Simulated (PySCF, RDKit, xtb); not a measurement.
**Which structure has the formula B2PNH+?**

Only the formula B2PNH+ is given (charge +1). Aim: find the structure of lowest free energy at 298.15 K, then its properties.

Plan: many cheap relaxations first (GFN2-xTB), then density-functional screening, relaxation at B3LYP-D3(BJ)/def2-SVP, vibrations (at GFN2-xTB) and a final energy. The numbers are computed, not measured.

1 further run of the same task is left out (it didn't finish).

## Step 1: Candidates

All bonding patterns within simple valence rules are listed by program: one Lewis structure each, at most two rings and one unusual centre or charged pair. O–O, O–halogen and N–halogen bonds and N–N–N chains are not drawn. That gives 68 candidates.

c002 N#[P@]1[B+]B1; c045 [B+]=[P@]1=NB1; c072 N#[P@@]1[B+]B1; c090 [P-]=[N+]1[B+]B1; c109 B1=[P@]2=B[N@@H+]12; c138 [B+]=B[NH+]=[P-]; c162 [B][N@@H+]1B=P1; c180 [B+]=[B-]1N=[P@@H+]1; c194 [B+]1[B@@H-]2N=[P@@+]12; c198 B#[P@@]1B=[NH+]1; c199 B1=[P@+]2NB12; c205 B1=[P+]=NB1; c243 [B+]=[B-]1[NH+]=P1; c292 [B+]=[P@H+][B-]#N; c306 [B+]=[BH-][P+]#N; c343 B1B2N=[P@+]12; c380 [B+]=B[P@@H]#N; c432 B1=[P@+]2B[N@@]12; c453 B1B2N=[P@@+]12; c484 [B+]=[B-]1N=[P@H+]1; c503 [B+]1[B@@H-]2N=[P@+]12; c509 B1B2P=[N+]12; c512 [B+]=[P@@]1=NB1; c514 N=[p+]1bb1; c519 B1=[P@@+]2B[N@@]12; c520 [B+]=BN=P; c523 B1=[N+]2[P@H]B12; c530 B=[P@+]1B=N1; c532 B#[P@]1B=[NH+]1; c535 B1=[P+]=BN1; c536 B=[N+]1B=P1; c557 B=[P@@+]1B=N1; c558 B1=[P@]2=B[N@H+]12; c561 B#[P+]N=B; c610 B1=[P@+]2B[N@]12; c648 B1=NB=[P@H+]1; c657 B1=BP=[NH+]1; c661 [B+]=[N+]1[BH-]=P1; c681 [B]N[P+]#B (triplet); c682 [BH+]B1N=P1; and 28 more.

Candidates are built by distance geometry, with a force field where one applies, in up to four conformers (letters a to d). 10 starts with atoms placed at random are added, to find patterns that the rules miss.

## Step 2: Search with GFN2-xTB

All 81 starts are relaxed the same way. One of them, c923a (enumerated, embedded by distance geometry), in full:

start.xyz reads:

```xyz
5
c923a
B     -1.262233    -1.240328    -0.643979
B      0.655592     0.659576     0.250979
N     -0.873961     0.197302    -0.259339
P      2.091296     1.114548     0.747968
H     -1.635223     0.924936    -0.303406
```

The run is started by

```
$ xtb start.xyz --gfn 2 --opt --chrg 1
```

Output, shortened:

```text
* xtb version 6.7.1
[...]
          :  # basis functions                  23          :
[...]
          :  # electrons                        16          :
[...]
          :  Hamiltonian                  GFN2-xTB          :
[...]
          :  net charge                          1          :
          :  unpaired electrons                  0          :
[...]
   *** convergence criteria satisfied after 26 iterations ***
[...]
   *** GEOMETRY OPTIMIZATION CONVERGED AFTER 8 ITERATIONS ***
[...]
   *** convergence criteria satisfied after 4 iterations ***
[...]
         ::                     SUMMARY                     ::
         :::::::::::::::::::::::::::::::::::::::::::::::::::::
         :: total energy              -7.804263208653 Eh    ::
         :: gradient norm              0.000960528230 Eh/a0 ::
         :: HOMO-LUMO gap              0.005637677498 eV    ::
         ::.................................................::
         :: SCC energy                -7.902073453902 Eh    ::
         :: -> isotropic ES            0.117595283070 Eh    ::
         :: -> anisotropic ES         -0.003266964830 Eh    ::
         :: -> anisotropic XC          0.001906709150 Eh    ::
         :: -> dispersion             -0.002721046442 Eh    ::
         :: repulsion energy           0.097810245249 Eh    ::
         :: add. restraining           0.000000000000 Eh    ::
         :: total charge               1.000000000000 e     ::
         :::::::::::::::::::::::::::::::::::::::::::::::::::::
[...]
         8        1.0643           -0.5706793             -15.5290 (HOMO)
         9        0.9553           -0.5704722             -15.5233 (LUMO)
[...]
          | TOTAL ENERGY               -7.804263208653 Eh   |
          | GRADIENT NORM               0.000960528230 Eh/α |
          | HOMO-LUMO GAP               0.005637677498 eV   |
           -------------------------------------------------
[...]
```

## Step 3: The minima found

81 of the 81 relaxations converged; the search merged 49 into others by its test of bonds and energy. 32 distinct structures remain, the lowest 22 here:

```
label             start         SMILES after     spin  energy (kcal/mol)           note
 c701  random and drawn      [BH][N][B][P] ‡  singlet                0.0               
c764a             drawn            B=B[N+]#P  singlet               13.5               
c194a             drawn         B1B2P=[N+]12  singlet               27.6  bonds changed
 c057  random and drawn          [BH+]B1N=P1  singlet               41.8               
c532a             drawn      [NH][B][B][P] ‡  singlet               42.7  bonds changed
c711a             drawn            B#[N+]B=P  singlet               43.9  bonds changed
c661a  drawn and random   [B+]=[N+]1[BH-]=P1  singlet               44.3               
 c469  random and drawn         B1B2[N+]#P12  singlet               44.5               
c509a             drawn  [N]1[B]2[P][BH]12 ‡  singlet               46.9  bonds changed
c432a             drawn     B1=[P+]2B[N@@]12  singlet               48.7               
c453a             drawn         B1=[N+]2BP12  singlet               48.8  bonds changed
c535a             drawn  [NH]1[B]2[P][B]12 ‡  singlet               56.1               
c657a  drawn and random  [B]1[B]2[NH][P]12 ‡  singlet               56.9               
c827a             drawn  [NH]1[B]2[P][B]12 ‡  triplet               58.0  bonds changed
c512a             drawn            B#[P+]N=B  singlet               60.9  bonds changed
c918a             drawn            B#[N+]P=B  singlet               67.1               
c922a             drawn            B#[P+]B=N  singlet               67.5               
c523a  drawn and random     B1=[N+]2[P@H]B12  singlet               68.0               
c794a             drawn  [N]1[B]2[PH][B]12 ‡  singlet               68.4  bonds changed
c520a             drawn            [B+]=BN=P  singlet               69.1               
c923a             drawn     [B+]=[NH+][B-]#P  singlet               74.1               
c827b             drawn     [B+]=[NH+][B-]#P  triplet               75.6  bonds changed
```

‡ marks the bonded skeleton alone, with all bonds drawn single: no Lewis structure was assigned that passes a check against the bond lengths.

GFN2-xTB has no spin polarisation, so it can't rank spin states and is rough for open shells.

## Step 4: Single points on the low minima

A choice of the minima (the low ones first, few conformers of a pattern, up to a cap) and the lowest that fell apart get a single point at r2SCAN-D4/def2-SVP on the tight-binding geometry, and one at HF/STO-3G for comparison. Some singlets are also tried as triplets at the same geometry (label ending in t). The first, c701:

geometry.xyz reads:

```xyz
5

B     -0.602498     0.710778    -0.571490
B      1.214399    -0.684391     0.642556
N      0.317467    -0.000579     0.039551
P     -1.842736     1.664895    -1.395630
H      2.014568    -1.290844     1.183164
```

calc.py reads:

```python
# B2HNP
from pyscf import gto, dft

mol = gto.M(
    atom='geometry.xyz',
    max_memory=3720,
    verbose=3,
    charge=1,
    basis='def2-svp',
)

mf = dft.RKS(mol)
mf.xc = 'r2scan'
mf = mf.density_fit(auxbasis='def2-universal-jkfit')
mf.max_cycle = 100
mf.conv_tol = 1e-09
mf.grids.level = 3
mf.disp = 'd4'
mf.kernel()
if not mf.converged:
    mf = mf.newton().run(mf.mo_coeff, mf.mo_occ)

e_tot = mf.e_tot
print('E = %.10f Eh' % e_tot)
```

The run is started by

```
$ OMP_NUM_THREADS=2 python calc.py
```

Output:

```text
SCF not converged.
SCF energy = -445.765672481931

WARN: HOMO -0.4333848364548052 > LUMO -0.44365513550386565 was found in the canonicalized orbitals.

converged SCF energy = -445.766668367106
E = -445.7666683671 Eh
```

It took 53 s on 2 threads of Arm Neoverse V1, shared host; peak memory 0.39 GiB.

Relative energies in kcal/mol, each column from its lowest structure that stays in one piece:

```
 label           SMILES     spin  GFN2-xTB  HF/STO-3G  r2SCAN-D4/def2-SVP
 c701t  [BH][N][B][P] ‡  triplet         –          –                 0.0
  c701  [BH][N][B][P] ‡  singlet       0.0        0.0                30.5
c764at        B=B[N+]#P  triplet         –          –                39.8
 c194a     B1B2P=[N+]12  singlet      27.6       62.5                60.4
 c764a        B=B[N+]#P  singlet      13.5       58.3                60.7
  c057      [BH+]B1N=P1  singlet      41.8       69.1                69.4
c194at     B1B2P=[N+]12  triplet         –          –                78.7
```

‡ marks the bonded skeleton alone, with all bonds drawn single: no Lewis structure was assigned that passes a check against the bond lengths.

## Step 5: A second relaxation of flagged starts

For c199ar the bonds had in fact survived in a start of the same pattern, so nothing was lost. The first, c199ar:

calc.py reads:

```python
from pyscf import gto, dft
from pyscf.geomopt.geometric_solver import kernel as optimise

mol = gto.Mole()
mol.atom = '''
B     -2.049280     0.854321    -0.546951
B     -0.553370     1.027744     0.418544
N      0.790029     0.275360     0.105831
P     -0.452795    -0.108523    -1.041793
H      1.167860    -0.370986     0.788540
'''
mol.verbose = 3
mol.basis = 'def2-svp'
mol.max_memory = 3720
mol.charge = 1
mol.build()

calc0 = dft.RKS(mol, xc='r2scan')
calc0 = calc0.density_fit(auxbasis='def2-universal-jkfit')
calc0.max_cycle = 100
calc0.conv_tol = 1e-09
calc0.disp = 'd4'
calc0.grids.level = 3
converged, mol_eq = optimise(calc0, maxsteps=120, convergence_set='GAU')
print('converged:', converged)
print(mol_eq.tostring())

calc0.reset(mol_eq)
mol = mol_eq
calc0.kernel()
if not calc0.converged:
    calc0 = calc0.newton().run(calc0.mo_coeff, calc0.mo_occ)
e_tot = calc0.e_tot
print('E(%s) = %.9f' % ('R2SCAN', e_tot))
```

The run is started by

```
$ OMP_NUM_THREADS=2 python calc.py
```

Output:

```text
#|     Arguments passed to driver run_optimizer():      |#
convergence_set           GAU
maxiter                   120
----------------------------------------------------------
Custom engine selected.
Bonds will be generated from interatomic distances less than 1.20 times sum of covalent radii
15 internal coordinates being used (instead of 15 Cartesians)
Internal coordinate system (atoms numbered from 1):
Distance 1-2
Distance 1-4
Distance 2-3
Distance 2-4
Distance 3-4
Distance 3-5
Angle 2-1-4
Angle 1-2-4
Angle 3-2-4
Angle 2-3-4
Angle 2-3-5
Angle 4-3-5
Angle 1-4-3
Angle 2-4-3
Out-of-Plane 2-1-3-4
Out-of-Plane 4-1-2-3
Dihedral 4-1-2-3
Dihedral 2-1-4-3
Dihedral 1-2-3-4
Dihedral 1-2-3-5
Dihedral 4-2-3-5
Dihedral 1-2-4-3
Dihedral 3-2-4-1
Dihedral 2-3-4-1
Dihedral 5-3-4-1
Dihedral 5-3-4-2
Translation-X 1-5
Translation-Y 1-5
Translation-Z 1-5
Rotation-A 1-5
Rotation-B 1-5
Rotation-C 1-5
> ===== Optimization Info: ====
> Job type: Energy minimization
> Maximum number of optimization cycles: 120
> Initial / maximum trust radius (Angstrom): 0.100 / 0.300
> Convergence Criteria:
> Will converge when all 5 criteria are reached:
>  |Delta-E| < 1.00e-06
>  RMS-Grad  < 3.00e-04
>  Max-Grad  < 4.50e-04
>  RMS-Disp  < 1.20e-03
>  Max-Disp  < 1.80e-03
> === End Optimization Info ===

Geometry optimization cycle 1
Cartesian coordinates (Angstrom)
 Atom        New coordinates             dX        dY        dZ
   B  -2.049280   0.854321  -0.546951    0.000000 -0.000000  0.000000
   B  -0.553370   1.027744   0.418544    0.000000  0.000000  0.000000
   N   0.790029   0.275360   0.105831    0.000000  0.000000 -0.000000
   P  -0.452795  -0.108523  -1.041793    0.000000  0.000000  0.000000
   H   1.167860  -0.370986   0.788540    0.000000  0.000000  0.000000

WARN: Mole.unit (angstrom) is changed to Bohr

converged SCF energy = -445.60186785936
--------------- DFRKS_Scanner gradients ---------------
         x                y                z
0 B    -0.0559286982     0.0088741769    -0.0567778188
1 B    -0.0215134820    -0.0354530952    -0.0001740045
2 N     0.1036911443    -0.0384881584    -0.0300629648
3 P    -0.0123782243     0.0490854271     0.0986287379
4 H    -0.0138221434     0.0149834704    -0.0117509904
----------------------------------------------
cycle 1: E = -445.601867859  dE = -445.602  norm(grad) = 0.184746
Step    0 : Gradient = 8.262e-02/1.146e-01 (rms/max) Energy = -445.6018678594
Hessian Eigenvalues: 3.01472e-02 5.00000e-02 5.00000e-02 ... 2.56480e-01 3.06134e-01 4.54379e-01

Geometry optimization cycle 2
Cartesian coordinates (Angstrom)
 Atom        New coordinates             dX        dY        dZ
   B  -1.938463   0.834773  -0.445000    0.110817 -0.019548  0.101951
   B  -0.533282   1.045726   0.405076    0.020088  0.017982 -0.013468
   N   0.703831   0.304055   0.103115   -0.086198  0.028695 -0.002716
   P  -0.428765  -0.137431  -1.142100    0.024030 -0.028908 -0.100307
   H   1.098043  -0.347029   0.806124   -0.069817  0.023957  0.017584
converged SCF energy = -445.653597738646
--------------- DFRKS_Scanner gradients ---------------
         x                y                z
0 B    -0.0416559071     0.0169432543    -0.0290654995
1 B    -0.0200741501    -0.0206523547     0.0106630763
2 N     0.0547686885    -0.0160159592    -0.0434936759
3 P     0.0114582095     0.0170024314     0.0580489193
4 H    -0.0043081724     0.0018228067     0.0037271091
----------------------------------------------
cycle 2: E = -445.653597739  dE = -0.0517299  norm(grad) = 0.113066
Step    1 : Displace = 9.932e-02/1.525e-01 (rms/max) Trust = 1.000e-01 (=) Grad = 5.056e-02/7.175e-02 (rms/max) E (change) = -445.6535977386 (-5.173e-02) Quality = 1.263
Hessian Eigenvalues: 2.92735e-02 4.99799e-02 5.00000e-02 ... 2.45798e-01 3.13514e-01 4.66120e-01

[... 8 lines left out ...]
converged SCF energy = -445.674039844977
[... 20 lines left out ...]
converged SCF energy = -445.687523033333
[... 20 lines left out ...]
converged SCF energy = -445.689680991424
[... 20 lines left out ...]
converged SCF energy = -445.690095594295
[... 20 lines left out ...]
converged SCF energy = -445.690238238784
[... 20 lines left out ...]
converged SCF energy = -445.69030694689
[... 20 lines left out ...]
converged SCF energy = -445.69034336666
[... 20 lines left out ...]
converged SCF energy = -445.690349713971
[... 20 lines left out ...]
converged SCF energy = -445.690345830801
[... 20 lines left out ...]
converged SCF energy = -445.690353204816
[... 20 lines left out ...]
converged SCF energy = -445.690359664866
[... 20 lines left out ...]
converged SCF energy = -445.690360667179
[... 20 lines left out ...]
converged SCF energy = -445.690360120452
[... 21 lines left out ...]
converged SCF energy = -445.690361285178
[... 12 lines left out ...]
Geometry optimization cycle 17
Cartesian coordinates (Angstrom)
 Atom        New coordinates             dX        dY        dZ
   B  -1.748513   0.908488  -0.291728   -0.000078  0.000118 -0.000141
   B  -0.348632   1.384233   0.308471    0.000048 -0.000210  0.000033
   N   0.556553   0.381359   0.186196    0.000171 -0.000078  0.000141
   P  -0.456264   0.074104  -1.337514   -0.000220  0.000270 -0.000067
   H   0.956070  -0.313806   0.828159    0.000074 -0.000193  0.000034
converged SCF energy = -445.690361720905
--------------- DFRKS_Scanner gradients ---------------
         x                y                z
0 B    -0.0001215969    -0.0002034480     0.0001947866
1 B    -0.0000411238     0.0001197541     0.0002513348
2 N    -0.0005034897    -0.0002967099    -0.0002676391
3 P     0.0003535057    -0.0001533825    -0.0001505493
4 H     0.0001782994     0.0000682279     0.0000453352
----------------------------------------------
cycle 17: E = -445.690361721  dE = -4.35727e-07  norm(grad) = 0.000892271
Step   16 : Displace = 2.065e-04/2.577e-04 (rms/max) Trust = 2.060e-04 (-) Grad = 3.793e-04/6.206e-04 (rms/max) E (change) = -445.6903617209 (-4.357e-07) Quality = 0.671
Hessian Eigenvalues: 8.26629e-03 2.07724e-02 2.69671e-02 ... 2.22524e-01 3.75252e-01 4.67140e-01

Geometry optimization cycle 18
Cartesian coordinates (Angstrom)
 Atom        New coordinates             dX        dY        dZ
   B  -1.748543   0.908729  -0.291872   -0.000029  0.000241 -0.000144
   B  -0.348566   1.383998   0.308558    0.000066 -0.000235  0.000087
   N   0.556747   0.381283   0.186354    0.000195 -0.000076  0.000158
   P  -0.456469   0.074521  -1.337617   -0.000205  0.000418 -0.000103
   H   0.956054  -0.314142   0.828153   -0.000015 -0.000336 -0.000006
converged SCF energy = -445.690362101007
--------------- DFRKS_Scanner gradients ---------------
         x                y                z
0 B    -0.0001242169    -0.0002386157     0.0001350051
1 B    -0.0000177597     0.0000909408     0.0002168419
2 N    -0.0004337230    -0.0002971759    -0.0001926815
3 P     0.0002613199    -0.0000949914    -0.0001274445
4 H     0.0001791536     0.0000744025     0.0000411528
----------------------------------------------
cycle 18: E = -445.690362101  dE = -3.80101e-07  norm(grad) = 0.000769827
Step   17 : Displace = 2.154e-04/2.636e-04 (rms/max) Trust = 2.060e-04 (=) Grad = 3.220e-04/5.361e-04 (rms/max) E (change) = -445.6903621010 (-3.801e-07) Quality = 0.598
Hessian Eigenvalues: 8.53468e-03 1.96777e-02 2.51354e-02 ... 2.28933e-01 3.85558e-01 4.67521e-01

Geometry optimization cycle 19
Cartesian coordinates (Angstrom)
 Atom        New coordinates             dX        dY        dZ
   B  -1.748517   0.909093  -0.292008    0.000026  0.000364 -0.000136
   B  -0.348476   1.383733   0.308725    0.000090 -0.000266  0.000168
   N   0.556965   0.381191   0.186521    0.000218 -0.000092  0.000167
   P  -0.456622   0.075101  -1.337770   -0.000152  0.000579 -0.000152
   H   0.955902  -0.314654   0.828088   -0.000153 -0.000512 -0.000065
converged SCF energy = -445.690362417175
--------------- DFRKS_Scanner gradients ---------------
         x                y                z
0 B    -0.0001195428    -0.0002666046     0.0000835295
1 B    -0.0000103749     0.0000575894     0.0001710971
2 N    -0.0003636187    -0.0002920407    -0.0001264045
3 P     0.0001770228    -0.0000366752    -0.0000963145
4 H     0.0001806910     0.0000721767     0.0000406047
----------------------------------------------
cycle 19: E = -445.690362417  dE = -3.16168e-07  norm(grad) = 0.000663321
Step   18 : Displace = 2.135e-04/3.006e-04 (rms/max) Trust = 2.060e-04 (=) Grad = 2.711e-04/4.575e-04 (rms/max) E (change) = -445.6903624172 (-3.162e-07) Quality = 0.492
Hessian Eigenvalues: 8.47548e-03 1.71325e-02 2.27880e-02 ... 2.38047e-01 4.05199e-01 4.67539e-01

Geometry optimization cycle 20
Cartesian coordinates (Angstrom)
 Atom        New coordinates             dX        dY        dZ
   B  -1.748390   0.909606  -0.292126    0.000127  0.000513 -0.000118
   B  -0.348327   1.383442   0.309028    0.000149 -0.000291  0.000302
   N   0.557203   0.381088   0.186691    0.000238 -0.000103  0.000170
   P  -0.456688   0.075880  -1.338014   -0.000066  0.000779 -0.000244
   H   0.955527  -0.315395   0.827928   -0.000375 -0.000742 -0.000160
converged SCF energy = -445.690362695285
--------------- DFRKS_Scanner gradients ---------------
         x                y                z
0 B    -0.0001025556    -0.0002780498     0.0000538536
1 B     0.0000034043    -0.0000078023     0.0001251746
2 N    -0.0003165376    -0.0002491393    -0.0000529859
3 P     0.0001104797    -0.0000014687    -0.0000802558
4 H     0.0001689414     0.0000710036     0.0000262719
----------------------------------------------
cycle 20: E = -445.690362695  dE = -2.7811e-07  norm(grad) = 0.00056962
Step   19 : Displace = 2.095e-04/3.515e-04 (rms/max) Trust = 2.060e-04 (=) Grad = 2.252e-04/3.813e-04 (rms/max) E (change) = -445.6903626953 (-2.781e-07) Quality = 0.400
Hessian Eigenvalues: 8.47548e-03 1.71325e-02 2.27880e-02 ... 2.38047e-01 4.05199e-01 4.67539e-01
Converged! =D

converged: True
B          -1.74839015        0.90960587       -0.29212582
B          -0.34832748        1.38344203        0.30902777
N           0.55720307        0.38108768        0.18669140
P          -0.45668772        0.07587955       -1.33801392
H           0.95552680       -0.31539526        0.82792835
converged SCF energy = -445.69036269528
E(R2SCAN) = -445.690362695
```

Wall time 82 s (2 threads of Arm Neoverse V1, shared host); peak memory 0.67 GiB.

Energies at r2SCAN-D4/def2-SVP after that relaxation, from the lowest structure of the screen (which was not relaxed at this level):

```
 label        SMILES     spin  energy (kcal/mol)
c199ar  B1=[P+]2NB12  singlet               78.4
```

[end of part 1 of 3]
